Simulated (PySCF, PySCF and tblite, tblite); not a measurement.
# C6H8NO+: a path driven as rotation about a bond, and NMR exchange, part 2 of 2

PySCF and tblite. Atoms count from 0.

## 7. Shieldings, saddle of leg 1: CAM-B3LYP/pcSseg-1

Job settings and geometry (Å):

```
{"job": {"kind": "nmr", "xc": "CAM-B3LYP", "basis": "pcSseg-1", "pop": false}, "charge": 1, "multiplicity": 1}
C     -1.161601     1.972289     0.585943
C     -0.563777     0.779003     0.475089
C      0.576508     0.535239    -0.254500
N      1.557217     0.207044    -0.776115
C      2.730531    -0.130268    -1.405335
C     -1.116677    -0.438005     1.287065
C     -1.687859    -1.507987     0.427342
O     -1.084494    -0.390565     2.472065
H     -2.018455     2.090818     1.230159
H     -0.824783     2.843716     0.047185
H      3.517748     0.566702    -1.106695
H      2.596179    -0.078404    -2.488815
H      3.017378    -1.145203    -1.120067
H     -2.592477    -1.133650    -0.053562
H     -1.950655    -2.368708     1.038359
H     -0.994783    -1.802020    -0.358118
```

Standard output:

```text
coarse grid: 13624 points
cycle   1  E = -362.6232241026  dE =  1.858e+00  |g| = 9.026e-01  |ddm| = 3.638e+00
cycle   2  E = -362.1394473154  dE =  4.838e-01  |g| = 1.839e+00  |ddm| = 2.631e+00
cycle   3  E = -362.8021466079  dE = -6.627e-01  |g| = 8.981e-02  |ddm| = 1.887e+00
cycle   4  E = -362.8037325281  dE = -1.586e-03  |g| = 5.830e-02  |ddm| = 1.429e-01
cycle   5  E = -362.8044915231  dE = -7.590e-04  |g| = 1.331e-02  |ddm| = 5.725e-02
cycle   6  E = -362.8045344992  dE = -4.298e-05  |g| = 7.904e-03  |ddm| = 1.961e-02
cycle   7  E = -362.8045501062  dE = -1.561e-05  |g| = 2.734e-03  |ddm| = 8.915e-03
cycle   8  E = -362.8045521575  dE = -2.051e-06  |g| = 1.400e-03  |ddm| = 4.505e-03
final grid: 132424 points
cycle   9  E = -362.8813658392  dE = -2.796e-05  |g| = 4.811e-03  |ddm| = 1.566e-02
cycle  10  E = -362.8813627538  dE =  3.085e-06  |g| = 6.462e-03  |ddm| = 6.984e-03
cycle  11  E = -362.8813706953  dE = -7.941e-06  |g| = 1.074e-03  |ddm| = 4.445e-03
cycle  12  E = -362.8813709128  dE = -2.175e-07  |g| = 1.246e-04  |ddm| = 7.168e-04
cycle  13  E = -362.8813709162  dE = -3.484e-09  |g| = 8.870e-05  |ddm| = 1.907e-04
cycle  14  E = -362.8813709178  dE = -1.578e-09  |g| = 3.210e-05  |ddm| = 8.105e-05
cycle  15  E = -362.8813709181  dE = -2.843e-10  |g| = 1.058e-05  |ddm| = 2.965e-05
converged SCF energy = -362.8813709181

GIAO shielding tensors (ppm)
atom      isotropic    diamagn.    paramagn.     s11        s22        s33       span
  0 C        2.633     248.141    -245.509   -141.705    -21.787    171.390    313.094
  1 C       58.177     268.566    -210.388    -52.664     84.859    142.337    195.001
  2 C       67.814     270.885    -203.071    -27.277    -21.419    252.139    279.417
  3 N       64.745     336.583    -271.838    -20.044     25.523    188.755    208.799
  4 C      159.387     247.532     -88.145    142.437    142.995    192.727     50.290
  5 C       -7.988     246.512    -254.500   -123.326     20.490     78.873    202.200
  6 C      153.028     252.729     -99.701    127.355    141.932    189.797     62.442
  7 O     -375.527     395.977    -771.504   -951.095   -455.593    280.107   1231.202
  8 H       23.494      28.210      -4.716     18.192     24.445     27.845      9.653
  9 H       23.747      28.748      -5.001     18.454     24.379     28.409      9.955
 10 H       27.371      25.842       1.529     22.851     25.523     33.739     10.888
 11 H       27.416      26.768       0.647     22.919     25.634     33.694     10.775
 12 H       27.474      27.916      -0.442     22.879     25.927     33.616     10.737
 13 H       29.035      28.626       0.409     26.385     27.751     32.969      6.584
 14 H       28.817      27.394       1.423     25.429     26.393     34.629      9.200
 15 H       29.303      32.272      -2.969     25.822     29.863     32.226      6.404
```

Wall time 51 s (1 thread of Arm Neoverse N1, shared host); peak memory 0.92 GiB.

Key values: HOMO -13.38 eV, LUMO -6.16 eV.

## 8. Shieldings, end: CAM-B3LYP/pcSseg-1

Job settings and geometry (Å):

```
{"job": {"kind": "nmr", "xc": "CAM-B3LYP", "basis": "pcSseg-1", "pop": false}, "charge": 1, "multiplicity": 1}
C     -0.874259     2.139592     0.907053
C     -0.631783     0.875683     0.520915
C      0.501707     0.513436    -0.176347
N      1.426406     0.137634    -0.761883
C      2.535351    -0.274676    -1.459332
C     -1.681549    -0.211628     0.881277
C     -1.350796    -1.591506     0.429157
O     -2.651609     0.128432     1.479286
H     -1.788636     2.338712     1.450206
H     -0.210727     2.964460     0.706715
H      3.418787     0.250293    -1.087668
H      2.403692    -0.051885    -2.521374
H      2.669507    -1.351019    -1.328417
H     -2.146379    -2.270599     0.727207
H     -0.414083    -1.920317     0.877551
H     -1.245075    -1.618698    -0.654614
```

Standard output:

```text
coarse grid: 13624 points
cycle   1  E = -362.6291294479  dE =  1.861e+00  |g| = 9.074e-01  |ddm| = 3.696e+00
cycle   2  E = -362.0450138703  dE =  5.841e-01  |g| = 1.951e+00  |ddm| = 3.150e+00
cycle   3  E = -362.8096641329  dE = -7.647e-01  |g| = 9.976e-02  |ddm| = 2.338e+00
cycle   4  E = -362.8114586160  dE = -1.794e-03  |g| = 7.287e-02  |ddm| = 1.763e-01
cycle   5  E = -362.8125297984  dE = -1.071e-03  |g| = 2.700e-02  |ddm| = 6.776e-02
cycle   6  E = -362.8126718127  dE = -1.420e-04  |g| = 1.095e-02  |ddm| = 2.383e-02
cycle   7  E = -362.8127046965  dE = -3.288e-05  |g| = 2.025e-03  |ddm| = 1.399e-02
cycle   8  E = -362.8127071113  dE = -2.415e-06  |g| = 8.200e-04  |ddm| = 6.808e-03
final grid: 132424 points
cycle   9  E = -362.8890890041  dE = -3.012e-05  |g| = 4.146e-03  |ddm| = 1.915e-02
cycle  10  E = -362.8890881854  dE =  8.188e-07  |g| = 4.915e-03  |ddm| = 6.744e-03
cycle  11  E = -362.8890927360  dE = -4.551e-06  |g| = 1.171e-03  |ddm| = 4.478e-03
cycle  12  E = -362.8890929708  dE = -2.349e-07  |g| = 1.529e-04  |ddm| = 1.022e-03
cycle  13  E = -362.8890929746  dE = -3.758e-09  |g| = 1.023e-04  |ddm| = 2.363e-04
cycle  14  E = -362.8890929769  dE = -2.286e-09  |g| = 3.630e-05  |ddm| = 8.896e-05
cycle  15  E = -362.8890929772  dE = -2.927e-10  |g| = 7.665e-06  |ddm| = 2.680e-05
converged SCF energy = -362.8890929772

GIAO shielding tensors (ppm)
atom      isotropic    diamagn.    paramagn.     s11        s22        s33       span
  0 C       -6.043     247.681    -253.723   -157.448    -37.676    176.996    334.444
  1 C       67.750     265.121    -197.371    -34.389     99.702    137.935    172.324
  2 C       65.442     271.572    -206.129    -36.829    -18.924    252.080    288.909
  3 N       68.030     336.719    -268.689    -25.932     29.332    200.690    226.621
  4 C      159.822     247.798     -87.976    142.584    143.531    193.350     50.766
  5 C        0.719     246.994    -246.276   -118.140     29.472     90.824    208.963
  6 C      154.859     253.918     -99.060    136.004    140.630    187.942     51.938
  7 O     -304.856     396.357    -701.213   -839.299   -424.280    349.012   1188.312
  8 H       22.314      29.029      -6.715     18.159     22.202     26.581      8.423
  9 H       23.272      28.678      -5.406     17.498     23.877     28.441     10.943
 10 H       27.406      26.048       1.358     22.861     25.537     33.821     10.960
 11 H       27.416      26.771       0.646     22.963     25.533     33.754     10.791
 12 H       27.490      28.091      -0.601     22.875     26.022     33.574     10.699
 13 H       28.503      26.700       1.803     24.450     26.574     34.485     10.035
 14 H       29.328      31.764      -2.436     25.854     29.592     32.536      6.682
 15 H       29.316      31.807      -2.492     25.809     29.635     32.503      6.694
```

Run time: 50 s. Hardware: 1 thread of Arm Neoverse N1, shared host; peak memory 0.9 GiB.

Key values: HOMO -13.51 eV, LUMO -6.29 eV.

## 9. Barriers, rates and exchange

Job settings and geometry (Å):

```
{"job": {"smiles": "C=C(C#[N+]C)C(C)=O", "charge": 1, "mult": 1, "motion": "rotation", "what": "diene or enone", "atoms": [1, 5], "drives": [{"terms": [["t", [0, 1, 5, 6], 0.25], ["t", [0, 1, 5, 7], 0.25], ["t", [2, 1, 5, 6], 0.25], ["t", [2, 1, 5, 7], 0.25]], "by": 180, "n": 12}], "study": "path", "level": {"kind": "nmr", "xc": "CAM-B3LYP", "basis": "pcSseg-1"}, "fields": [60, 270, 300], "first": 0, "seed": 246, "kind": "path"}, "charge": 1, "multiplicity": 1}
C     -1.360454     1.528550     0.025998
C     -0.532975     0.475317     0.043449
C      0.783963     0.536122    -0.397785
N      1.880634     0.342743    -0.699988
C      3.185704     0.160482    -1.074253
C     -0.891613    -0.946899     0.542316
C     -2.285393    -1.102643     1.036597
O     -0.061161    -1.807227     0.504403
H     -2.376773     1.452581     0.373918
H     -1.045559     2.494896    -0.336122
H      3.839408     0.774503    -0.449617
H      3.314528     0.441484    -2.122508
H      3.442239    -0.894272    -0.943882
H     -2.473154    -0.436602     1.876788
H     -2.425230    -2.131542     1.361010
H     -3.001763    -0.878548     0.248265
```

Standard output:

```text
stationary points (kcal/mol above the start)
  n  kind          group   xTB      DFT    lowest mode
  0  minimum      Cs       0.00     0.00      22.7
  1  saddle       C1       2.99     7.27     -37.6
  2  minimum      C1       1.87     2.35      23.3

GFN2-xTB energies: T/K, barrier G, reaction G (kcal/mol), k forward, k back (1/s)
 150.00     2.73     1.70   6.67e+08   1.02e+11
 200.00     2.77     1.67    7.8e+09   2.58e+11
 250.00     2.83     1.63   3.49e+10    4.6e+11
 298.15     2.90     1.59   9.29e+10   6.75e+11
 350.00     2.99     1.54   1.99e+11   9.11e+11
 400.00     3.08     1.50   3.45e+11   1.14e+12
 500.00     3.30     1.41    7.5e+11   1.55e+12

CAM-B3LYP/pcSseg-1 + D3(BJ) energies: T/K, barrier G, reaction G (kcal/mol), k forward, k back (1/s)
 150.00     7.01     2.19        386   2.96e+05
 200.00     7.05     2.15   1.64e+05   1.82e+07
 250.00     7.11     2.11   6.31e+06    2.2e+08
 298.15     7.18     2.07   6.76e+07   1.11e+09
 350.00     7.27     2.02   4.21e+08   3.87e+09
 400.00     7.37     1.98   1.58e+09   9.53e+09
 500.00     7.59     1.90   1.01e+10    3.4e+10
```

Barriers by level (kcal/mol; entropies in cal/(mol K)). Zero-point and thermal terms come from xTB in every row. ΔG‡ leaves symmetry out; the rate counts equivalent paths (a factor of 2); effective ΔG‡, where given, is the barrier that would give that rate by Eyring's equation alone:

```tsv
level	ΔE‡	with zero-point	ΔH‡	ΔS‡	ΔG‡ (298 K)	ΔE of reaction	k at 298 K (1/s)	effective ΔG‡
GFN2-xTB	2.99	2.66	2.35	-1.8	2.90	1.87	9.3e+10	2.49
CAM-B3LYP/pcSseg-1 + D3(BJ)	7.27	6.94	6.63	-1.8	7.18	2.36	6.8e+07	6.77
```

Sites that the driver pairs across this motion, and where their lines would merge (no couplings; faster rotations or exchange between molecules can average them sooner):

```tsv
nucleus	sites: shielding (ppm)	proton frequency (MHz)	spread (Hz)	coalescence (K)	lines at 298 K
¹³C	C0: 9.7; C0 (end): -6.0	300	1190	not given	–
¹³C	C5: -11.8; C5 (end): 0.7	300	945	not given	–
¹⁷O	O7: -322.2; O7 (end): -304.9	300	707	not given	–
¹³C	C1: 60.6; C1 (end): 67.8	300	543	not given	–
¹³C	C2: 70.1; C2 (end): 65.4	300	350	not given	–
¹H	H8: 23.46; H8 (end): 22.31	300	345	not given	–
¹³C	C6: 157.3; C6 (end): 154.9	300	187	not given	–
¹H	H9: 23.60; H9 (end): 23.27	300	97	not given	–
```

A dash: the driver gave no coalescence for this row (it judged the minor form too scarce).

Rows that set an atom against itself at the end compare its shielding in the two forms.

Lines of quadrupolar nuclei are broad, so their coalescence could hardly be seen.

## 10. Outcome

The summary covers parts 1 to 2.

| quantity | value |
| --- | --- |
| barrier (CAM-B3LYP/pcSseg-1 + D3(BJ)) | ΔE‡ 7.3, ΔG‡(298 K) 7.2 kcal/mol |
| barrier (GFN2-xTB) | ΔE‡ 3.0 kcal/mol |
| rate at 298 K | 6.8e+07 s⁻¹ |
| end of the path | 2.4 kcal/mol from the start |

In words: The barrier is 7.3 kcal/mol at the DFT level (xTB: 3.0); with thermal terms and the count of paths the DFT value gives a rate of 6.8e+07 s⁻¹ at 298 K. An error of 1.4 kcal/mol changes that rate tenfold.
